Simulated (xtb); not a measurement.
# SiN2H4F (SMILES N[Si](N)F): levels of theory compared

Wanted: a comparison of 3 runs (GFN2-xTB, GFN0-xTB, GFN1-xTB) of SiN2H4F. 

The calculation is run with xtb 6.7.1.

7 further runs of the same task are left out: 7 set aside as unsound or not needed.

### 1 The structure to begin with

The species is SiN2H4F (8 atoms), meant as a doublet with charge 0. As SMILES, `N[Si](N)F`. One bond was lengthened or shortened from a relaxed shape.

Bond lengths: N1–Si2 1.712 Å, Si2–N3 1.701 Å, Si2–F4 1.611 Å, N1–H5 1.159 Å, N1–H6 1.008 Å, N3–H7 1.005 Å, N3–H8 1.009 Å. Angles: N1–Si2–N3 106.6°, N1–Si2–F4 103.4°, N3–Si2–F4 115.9°, Si2–N1–H5 119.3°, Si2–N1–H6 119.1°, Si2–N3–H7 121.7°, Si2–N3–H8 121.3°, H5–N1–H6 111.5°, H7–N3–H8 112.7°.

### 2 Energy and gradient at GFN2-xTB (run 1)

in.coord reads:

```
$coord angs
    -0.7373650     0.9838800    -0.2391110  N
     0.5947350    -0.0683200    -0.4605110  Si
     0.8578350    -0.8409200     1.0314890  N
     0.1228350    -1.0188200    -1.6732110  F
    -1.3317000     1.3489000    -1.1650000  H
    -0.6862650     1.6970800     0.4709890  H
     1.7261350    -1.3024200     1.2412890  H
     0.0886350    -1.1899200     1.5839890  H
$end
```

Command:

```
$ xtb in.coord --uhf 1 --grad | tee xtb.out
```

Output:

```text
* xtb version 6.7.1
[...]
          :  # basis functions                  26          :
[...]
          :  # electrons                        25          :
[...]
          :  Hamiltonian                  GFN2-xTB          :
[...]
          :  net charge                          0          :
          :  unpaired electrons                  1          :
[...]
   *** convergence criteria satisfied after 12 iterations ***
[...]
         ::                     SUMMARY                     ::
         :::::::::::::::::::::::::::::::::::::::::::::::::::::
         :: total energy             -14.349803871533 Eh    ::
         :: gradient norm              0.105020893821 Eh/a0 ::
         :: HOMO-LUMO gap              4.178672237600 eV    ::
         ::.................................................::
         :: SCC energy               -14.460389527048 Eh    ::
         :: -> isotropic ES            0.043006796045 Eh    ::
         :: -> anisotropic ES          0.002123910306 Eh    ::
         :: -> anisotropic XC          0.003067138811 Eh    ::
         :: -> dispersion             -0.003725157514 Eh    ::
         :: repulsion energy           0.110585655515 Eh    ::
         :: add. restraining           0.000000000000 Eh    ::
         :: total charge               0.000000000000 e     ::
         :::::::::::::::::::::::::::::::::::::::::::::::::::::
[...]
        13        1.0000           -0.2792286              -7.5982 (HOMO)
        14                         -0.1256652              -3.4195 (LUMO)
[...]
          | TOTAL ENERGY              -14.349803871533 Eh   |
          | GRADIENT NORM               0.105020893821 Eh/α |
          | HOMO-LUMO GAP               4.178672237600 eV   |
           -------------------------------------------------
[...]
```

Standard error:

```text
normal termination of xtb
```

Run time: 0.025 s. Hardware: 1 thread of Intel Xeon 6975P-C (Granite Rapids), shared host.

### 3 Energy and forces at GFN0-xTB (run 2)

in.coord is that of step 2.

Command:

```
$ xtb --uhf 1 --grad --gfn 0 -P 1 -- in.coord > in.out
```

Output:

```text
* xtb version 6.7.1
[...]
          :  # basis functions                  30          :
[...]
          :  # electrons                        25          :
[...]
 Zeroth order Hamiltonian       ...        0 min,  0.000 sec ( 11.120%)
[...]
         ::                     SUMMARY                     ::
         :::::::::::::::::::::::::::::::::::::::::::::::::::::
         :: total energy             -13.669759290936 Eh    ::
         :: gradient norm              0.099435087150 Eh/a0 ::
         :: HOMO-LUMO gap              3.381465272250 eV    ::
         ::.................................................::
         :: H0 energy                -13.543709590549 Eh    ::
         :: repulsion energy           0.129786658574 Eh    ::
         :: electrostat energy        -0.254206544407 Eh    ::
         :: -> Gsolv                   0.000000000000 Eh    ::
         ::    -> Gsasa                0.000000000000 Eh    ::
         ::    -> Gshift               0.000000000000 Eh    ::
         :: dispersion energy         -0.001629814554 Eh    ::
         :: short-range corr.         -0.000000000000 Eh    ::
         :: add. restraining           0.000000000000 Eh    ::
         :: total charge              -0.000000000000 e     ::
         :::::::::::::::::::::::::::::::::::::::::::::::::::::
[...]
        13        1.0000           -0.3295431              -8.9673 (HOMO)
        14                         -0.2052766              -5.5859 (LUMO)
[...]
          | TOTAL ENERGY              -13.669759290936 Eh   |
          | GRADIENT NORM               0.099435087150 Eh/α |
          | HOMO-LUMO GAP               3.381465272250 eV   |
           -------------------------------------------------
[...]
```

Standard error:

```text
normal termination of xtb
```

Wall time 0.021 s (1 thread of Intel Xeon 6975P-C (Granite Rapids), shared host).

### 4 Energy and gradient at GFN1-xTB (run 3)

struc.xyz reads:

```xyz
8
FH4N2Si
N     -0.737365     0.983880    -0.239111
Si     0.594735    -0.068320    -0.460511
N      0.857835    -0.840920     1.031489
F      0.122835    -1.018820    -1.673211
H     -1.331700     1.348900    -1.165000
H     -0.686265     1.697080     0.470989
H      1.726135    -1.302420     1.241289
H      0.088635    -1.189920     1.583989
```

Command:

```
$ xtb struc.xyz -u 1 --gfn 1 --json --grad --parallel 1 > out.txt
```

Output:

```text
* xtb version 6.7.1
[...]
          :  # basis functions                  30          :
[...]
          :  # electrons                        25          :
[...]
          :  Hamiltonian                  GFN1-xTB          :
[...]
          :  net charge                          0          :
          :  unpaired electrons                  1          :
[...]
   *** convergence criteria satisfied after 10 iterations ***
[...]
         ::                     SUMMARY                     ::
         :::::::::::::::::::::::::::::::::::::::::::::::::::::
         :: total energy             -15.616673554328 Eh    ::
         :: gradient norm              0.110812843467 Eh/a0 ::
         :: HOMO-LUMO gap              4.851188793540 eV    ::
         ::.................................................::
         :: SCC energy               -15.722110926136 Eh    ::
         :: -> electrostatic           0.049427536558 Eh    ::
         :: repulsion energy           0.107558719467 Eh    ::
         :: dispersion energy         -0.002121347659 Eh    ::
         :: halogen bond corr.         0.000000000000 Eh    ::
         :: add. restraining           0.000000000000 Eh    ::
         :: total charge               0.000000000000 e     ::
         :::::::::::::::::::::::::::::::::::::::::::::::::::::
[...]
        13        1.0000           -0.3060481              -8.3280 (HOMO)
        14                         -0.1277702              -3.4768 (LUMO)
[...]
          | TOTAL ENERGY              -15.616673554328 Eh   |
          | GRADIENT NORM               0.110812843467 Eh/α |
          | HOMO-LUMO GAP               4.851188793540 eV   |
           -------------------------------------------------
[...]
```

Standard error:

```text
normal termination of xtb
```

It took 0.021 s on 1 thread of Intel Xeon 6975P-C (Granite Rapids), shared host.

### 5 The series

```tsv
run	level	energy (Eh)	dipole moment (D)	HOMO energy (eV)	LUMO energy (eV)	wall time
1	GFN2-xTB	-14.349804	1.98	-7.60	-3.42	0.025 s
2	GFN0-xTB	-13.669759	2.40	-8.97	-5.59	0.021 s
3	GFN1-xTB	-15.616674	2.26	-8.33	-3.48	0.021 s
```

### 6 Summary of results

| quantity | value |
| --- | --- |
| run 3: total energy | -15.61667 Eh |
| run 3: dipole moment | 2.26 D |
| run 3: HOMO energy (partly filled) | -8.33 eV |
| run 3: LUMO energy | -3.48 eV |
| run 3: dispersion energy | -5.57 kJ/mol |
| run 3: largest force on an atom | 3.965 eV/Å |

**Reading.** The dipole moment (its size) runs from 1.98 D (GFN2-xTB) to 2.40 D (GFN0-xTB). Force-field and semi-empirical energies have zeros of their own, so their totals don't compare. All runs together took 0.067 s, the longest 0.025 s.
